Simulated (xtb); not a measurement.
# C2H8FNSi2 (SMILES C=C[SiH2][SiH](N)F): GFN-FF

We compute energy and forces of C2H8FNSi2. 

The results are computed with xtb 6.7.1.

15 further runs of the same task are left out: 15 set aside as unsound or not needed.

### Step 1. The structure to begin with

C2H8FNSi2 has 14 atoms, charge 0, and is taken as a singlet. As SMILES, `C=C[SiH2][SiH](N)F`. Geometry: relaxed at GFN2-xTB. This is one conformer, not always the lowest.

Bond lengths: C1–C2 1.324 Å, C2–Si3 1.888 Å, Si3–Si4 2.304 Å, Si4–N5 1.720 Å, Si4–F6 1.619 Å, C1–H7 1.080 Å, C1–H8 1.080 Å, C2–H9 1.084 Å, Si3–H10 1.477 Å, Si3–H11 1.473 Å, Si4–H12 1.464 Å, N5–H13 1.006 Å, N5–H14 1.004 Å. Some angles: C1–C2–Si3 125.3°, C2–Si3–Si4 110.4°, Si3–Si4–N5 116.8°, Si3–Si4–F6 107.7°, N5–Si4–F6 101.7°, C1–C2–H9 118.0°, Si3–C2–H9 116.8°, C2–C1–H7 122.8°, C2–C1–H8 121.7°, C2–Si3–H10 105.9°.

### Step 2. Energy and forces at GFN-FF

Contents of start.xyz:

```xyz
14

C     -1.26442     1.67414    -0.59045
C     -0.52092     1.78304     0.49924
Si     0.40786     0.36527     1.33078
Si     0.17090    -1.57401     0.10859
N      0.83223    -1.57591    -1.47964
F      1.05302    -2.72232     0.83282
H     -1.78678     2.51170    -1.02924
H     -1.39544     0.72918    -1.09658
H     -0.43867     2.75904     0.96255
H      1.80232     0.82711     1.48197
H     -0.11743     0.25580     2.70288
H     -1.15162    -2.19779     0.03664
H      1.71370    -2.02911    -1.64979
H      0.69525    -0.80614    -2.10978
```

Launch:

```console
$ xtb start.xyz --grad --gff --uhf 0 | tee run.log
```

Standard output:

```text
* xtb version 6.7.1
[...]
         ::                     SUMMARY                     ::
         :::::::::::::::::::::::::::::::::::::::::::::::::::::
         :: total energy              -1.841675469004 Eh    ::
         :: gradient norm              0.041090229610 Eh/a0 ::
         ::.................................................::
         :: bond energy               -1.888812069765 Eh    ::
         :: angle energy               0.020096301835 Eh    ::
         :: torsion energy             0.001263118882 Eh    ::
         :: repulsion energy           0.091703725932 Eh    ::
         :: electrostat energy        -0.058066505894 Eh    ::
         :: dispersion energy         -0.007647427877 Eh    ::
         :: HB energy                 -0.000041907376 Eh    ::
         :: XB energy                  0.000000000000 Eh    ::
         :: bonded atm energy         -0.000170704742 Eh    ::
         :: external energy            0.000000000000 Eh    ::
         :: add. restraining           0.000000000000 Eh    ::
         :: total charge               0.000000000000 e     ::
[...]
molecular dipole:
                 x           y           z       tot (Debye)
 q only:       -0.424       1.284      -0.300       3.521
           -------------------------------------------------
          | TOTAL ENERGY               -1.841675469004 Eh   |
          | GRADIENT NORM               0.041090229610 Eh/α |
           -------------------------------------------------
########################################################################
[WARNING] Runtime exception occurred
-1- gfnff_setup: Could not read topology file.
########################################################################
[...]
```

Standard error:

```text
normal termination of xtb
```

It took 0.013 s on 1 thread of Arm Neoverse V2, shared host.

### Step 3. Summary of results

Level: GFN-FF.

```
                           quantity          value
     steric energy (arbitrary zero)    -1.84168 Eh
dipole moment (from atomic charges)         3.52 D
                  dispersion energy  -20.08 kJ/mol
           largest force on an atom     1.297 eV/Å
```

In words: The largest force is 1.30 eV/Å: the shape isn't a stationary point for this species at this level.
